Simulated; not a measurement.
C₂H₇AsSi₂, SMILES C#C[SiH2][AsH][SiH3]: vertical energies of changing the electron count, run with the Python package of the program (0.2.0).

`ip.py`:
```python
"""Vertical ionisation energy and electron affinity of C2H7AsSi2."""

import dft as az


def single_point(molecule, charge=0, unpaired=0):
    calc = (
        molecule.calculation()
        .basis(gaussian="def2-SVPD")
        .functional("hf")
    )
    if charge:
        calc = calc.charge(charge)
    if unpaired:
        calc = calc.spin("collinear", total=unpaired)
    report = calc.run(threads=1, backend="cpu").report
    if report["published_state_doubts"]:
        print("  doubts:", report["published_state_doubts"])
    return report["free_energy_ev"]

molecule = (
    az.Crystal.molecule()
    .atom("C", (-0.7398, 1.7011, 2.2884))
    .atom("C", (-1.0041, 0.8807, 1.4462))
    .atom("Si", (-1.3975, -0.3553, 0.176))
    .atom("As", (0.3932, -1.8129, -0.0595))
    .atom("Si", (1.7018, -0.184, -1.0706))
    .atom("H", (-0.5074, 2.4215, 3.0279))
    .atom("H", (-2.5931, -1.1099, 0.579))
    .atom("H", (-1.6549, 0.3223, -1.1034))
    .atom("H", (-0.1305, -2.3431, -1.434))
    .atom("H", (2.0846, 0.8225, -0.0694))
    .atom("H", (2.9095, -0.806, -1.6329))
    .atom("H", (0.9383, 0.4631, -2.1479))
)

# total-energy differences at one geometry
parent = single_point(molecule, 0, 0)
cation = single_point(molecule, 1, 1)
print(f"E(N)   = {parent:.5f} eV")
print(f"E(N-1) = {cation:.5f} eV  (1 unpaired)")
print(f"vertical ionisation energy {cation - parent:.3f} eV")
anion = single_point(molecule, -1, 1)
print(f"E(N+1) = {anion:.5f} eV  (1 unpaired)")
print(f"vertical electron affinity {parent - anion:.3f} eV" + ("" if anion < parent else " (unbound in this basis)"))
print(f"fundamental gap IP - EA = {cation + anion - 2 * parent:.3f} eV")
```

What does it cost to change the electron count at this fixed geometry?

At this unrelaxed geometry removing an electron costs 8.33 eV and an added one is unbound in this basis (by 2.04 eV).

The run itself:

Output of `python ip.py`:
```text
E(N)   = -78676.79974 eV
E(N-1) = -78668.46785 eV  (1 unpaired)
vertical ionisation energy 8.332 eV
E(N+1) = -78674.75825 eV  (1 unpaired)
vertical electron affinity -2.041 eV (unbound in this basis)
fundamental gap IP - EA = 10.373 eV
```

What to keep in mind:
- Total energies depend on the basis set; only differences at equal settings carry meaning.
- The geometry is a force-field or estimated start, not a minimum of this method, and the basis set is short of its limit. All parts are taken at fixed geometry, without zero-point energy. At an unrelaxed start these energies can be a whole eV from those at the minimum, and a small affinity can change sign.
- Hartree-Fock leaves correlation out, so bond, atomisation and ionisation energies come out well too low.
- A negative electron affinity means that the anion is unbound here; its size hangs on the basis and tends to about zero as the basis grows, and so does its part in any gap built on it.
- Hardware and time: 3.1 min on 1 thread of Arm Neoverse V2, on a shared host, peak memory 1.2 GiB.
